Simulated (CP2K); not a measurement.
# GFN2-xTB run of C4H12Ge (SMILES CC(C)C[GeH3])

What is the vertical ionisation energy of C4H12Ge at GFN2-xTB? 

Program for the calculation: CP2K 2026.2.

7 further runs of the same task are left out: 4 that didn't finish, 3 set aside as unsound or not needed.

### Step 1. Starting point

C4H12Ge: 17 atoms, total charge 0, spin state singlet. As SMILES, `CC(C)C[GeH3]`. The shape is that of a PBE0-D4/def2-TZVP optimisation. This is one conformer, not always the lowest.

Bond lengths: C1–C2 1.522 Å, C2–C3 1.523 Å, C2–C4 1.528 Å, C4–Ge5 1.962 Å, C1–H6 1.093 Å, C1–H7 1.093 Å, C1–H8 1.095 Å, C2–H9 1.098 Å, C3–H10 1.095 Å, C3–H11 1.093 Å, C3–H12 1.093 Å, C4–H13 1.094 Å, C4–H14 1.096 Å, Ge5–H15 1.540 Å, Ge5–H16 1.540 Å, Ge5–H17 1.542 Å. Some angles: C1–C2–C3 110.6°, C1–C2–C4 112.0°, C3–C2–C4 110.5°, C2–C4–Ge5 115.3°, C1–C2–H9 107.9°, C3–C2–H9 107.8°, C4–C2–H9 108.0°, C2–C1–H6 112.1°, C2–C1–H7 111.0°, C2–C1–H8 110.6°.

### Step 2. The energy at GFN2-xTB

Input file molecule.xyz:

```xyz
17

C     -1.065300     0.017030     1.152400
C      0.340480    -0.122320     0.586260
C      1.025400    -1.359130     1.152850
C      0.339950    -0.164700    -0.940670
Ge    -0.357840     1.442150    -1.825170
H     -1.552680     0.937300     0.820530
H     -1.049160     0.026690     2.244940
H     -1.693240    -0.822160     0.835830
H      0.919680     0.755880     0.900570
H      0.479460    -2.264940     0.870230
H      2.047150    -1.455690     0.777150
H      1.069230    -1.323890     2.244770
H      1.359330    -0.310640    -1.311300
H     -0.243350    -1.023440    -1.291830
H      0.040890     1.437230    -3.312590
H     -1.892890     1.528870    -1.742710
H      0.232900     2.701760    -1.161270
```

Input file calc.inp:

```
&global
  project calc
  run_type ENERGY
  print_level MEDIUM
&end
&force_eval
  method QUICKSTEP
  &dft
    charge 0
    multiplicity 1
    &qs
      method XTB
      eps_default 1.0E-10
      &xtb
        gfn_type TBLITE
        &tblite
          method GFN2
        &end
        check_atomic_charges F
      &end
    &end
    &poisson
      periodic NONE
      poisson_solver ANALYTIC
    &end
    &scf
      scf_guess ATOMIC
      eps_scf 1.0E-06
      max_scf 150
      added_mos 8
      &diagonalization
        algorithm STANDARD
      &end
      &mixing
        method DIRECT_P_MIXING
        alpha 0.4
      &end
    &end
    &print
      &moments
        periodic F
        reference COM
        max_moment 1
      &end
      &mo ON
        energies T
        occupation_numbers T
        ndigits 6
        &each
          qs_scf 0
        &end
        add_last NUMERIC
      &end
      &hirshfeld OFF
      &end
    &end
  &end
  &subsys
    &cell
      abc [angstrom] 13.9 15 15.6
      periodic NONE
    &end
    &topology
      coord_file_name molecule.xyz
      coord_file_format XYZ
      &center_coordinates
      &end
    &end
  &end
&end
```

Command:

```bash
$ OMP_NUM_THREADS=1 cp2k.psmp -i calc.inp -o calc.out
```

The program printed:

```text
CP2K| version string:                                       CP2K version 2026.2
[...]
 GLOBAL| Method name                                                        CP2K
[...]
 GLOBAL| Run type                                                         ENERGY
[...]
                             - Atoms:                                         17
[...]
                             - Spherical basis functions:                     37
[...]
 Number of electrons:                                                         32
[...]
  *** SCF run converged in    13 steps ***
[...]
  Fermi energy:                                                -0.14224659301471
[...]
 TB_DIPOLE| Moment [Debye]         -0.01003360      -0.29893360       0.32832178
 TB_DIPOLE| Derivative [a.u.]       0.00000000       0.00000000       0.00000000
[...]
 ENERGY| Total FORCE_EVAL ( QS ) energy [hartree]            -16.598053944745004
[...]
```

Wall time 1.2 s (1 thread of Intel Xeon at 2.70GHz, shared host); peak memory 0.19 GiB.

### Step 3. The doublet cation at the same level

molecule.xyz is that of step 2.

Input file job.inp:

```
&global
   project_name job
   run_type ENERGY
   print_level MEDIUM
&end global

&force_eval
   method Quickstep
   &dft
      charge 1
      multiplicity 2
      unrestricted_kohn_sham T
      &qs
         method XTB
         eps_default 1.0E-10
         &xtb
            gfn_type TBLITE
            &tblite
               method GFN2
            &end tblite
            check_atomic_charges F
         &end xtb
      &end qs
      &poisson
         periodic NONE
         poisson_solver ANALYTIC
      &end poisson
      &scf
         scf_guess ATOMIC
         eps_scf 1.0E-06
         max_scf 150
         added_mos 8
         &diagonalization
            algorithm STANDARD
         &end diagonalization
         &mixing
            method DIRECT_P_MIXING
            alpha 0.4
         &end mixing
         &smear ON
            method FERMI_DIRAC
            electronic_temperature [K] 300
            fixed_magnetic_moment 1.0
         &end smear
      &end scf
      &print
         &moments
            periodic F
            reference COM
            max_moment 1
         &end moments
         &mo ON
            energies T
            occupation_numbers T
            ndigits 6
            &each
               qs_scf 0
            &end each
            add_last NUMERIC
         &end mo
         &hirshfeld OFF
         &end hirshfeld
      &end print
   &end dft
   &subsys
      &cell
         abc 13.9 15 15.6
         periodic NONE
      &end cell
      &topology
         coord_file_name molecule.xyz
         coord_file_format XYZ
         &center_coordinates
         &end center_coordinates
      &end topology
   &end subsys
&end force_eval
```

Command:

```bash
$ OMP_NUM_THREADS=1 cp2k.psmp job.inp > job.out
```

The program printed:

```text
CP2K| version string:                                       CP2K version 2026.2
[...]
 GLOBAL| Method name                                                        CP2K
[...]
 GLOBAL| Run type                                                         ENERGY
[...]
                             - Atoms:                                         17
[...]
                             - Spherical basis functions:                     37
[...]
 Number of electrons:                                                         16
[...]
  *** SCF run converged in    20 steps ***
[...]
  Fermi energy:                                                -0.47259994646727
[...]
 TB_DIPOLE| Moment [Debye]          0.48978830      -2.05643249       2.21960425
 TB_DIPOLE| Derivative [a.u.]       0.00000000       0.00000000       0.00000000
[...]
 ENERGY| Total FORCE_EVAL ( QS ) energy [hartree]            -16.093277712148300
[...]
```

It took 1.4 s on 1 thread of Intel Xeon at 2.70GHz, shared host; peak memory 0.19 GiB.

### Step 4. Results

Level: GFN2-xTB.

| quantity | value |
| --- | --- |
| singlet C4H12Ge: total energy | -16.59805 Eh |
| singlet C4H12Ge: dipole moment (from atomic charges alone) | 0.44 D |
| singlet C4H12Ge: HOMO energy | -11.05 eV |
| singlet C4H12Ge: LUMO energy | -2.99 eV |
| singlet C4H12Ge: HOMO–LUMO gap | 8.05 eV |
| singlet C4H12Ge: dispersion energy | -26.88 kJ/mol |
| doublet cation: total energy | -16.09328 Eh |
| doublet cation: HOMO energy (highest over α and β) | -16.48 eV |
| doublet cation: LUMO energy (lowest over α and β) | -16.34 eV |
| doublet cation: dispersion energy | -22.35 kJ/mol |
| vertical ionisation energy (to the doublet cation) | 13.736 eV |

**Reading.** The vertical ionisation energy comes to 13.74 eV (1325 kJ/mol). No empirical shift is applied, and without it xTB methods put this difference several eV too high. The dipole (singlet C4H12Ge) comes from point charges on the atoms alone, without atomic dipoles, so it is partial.
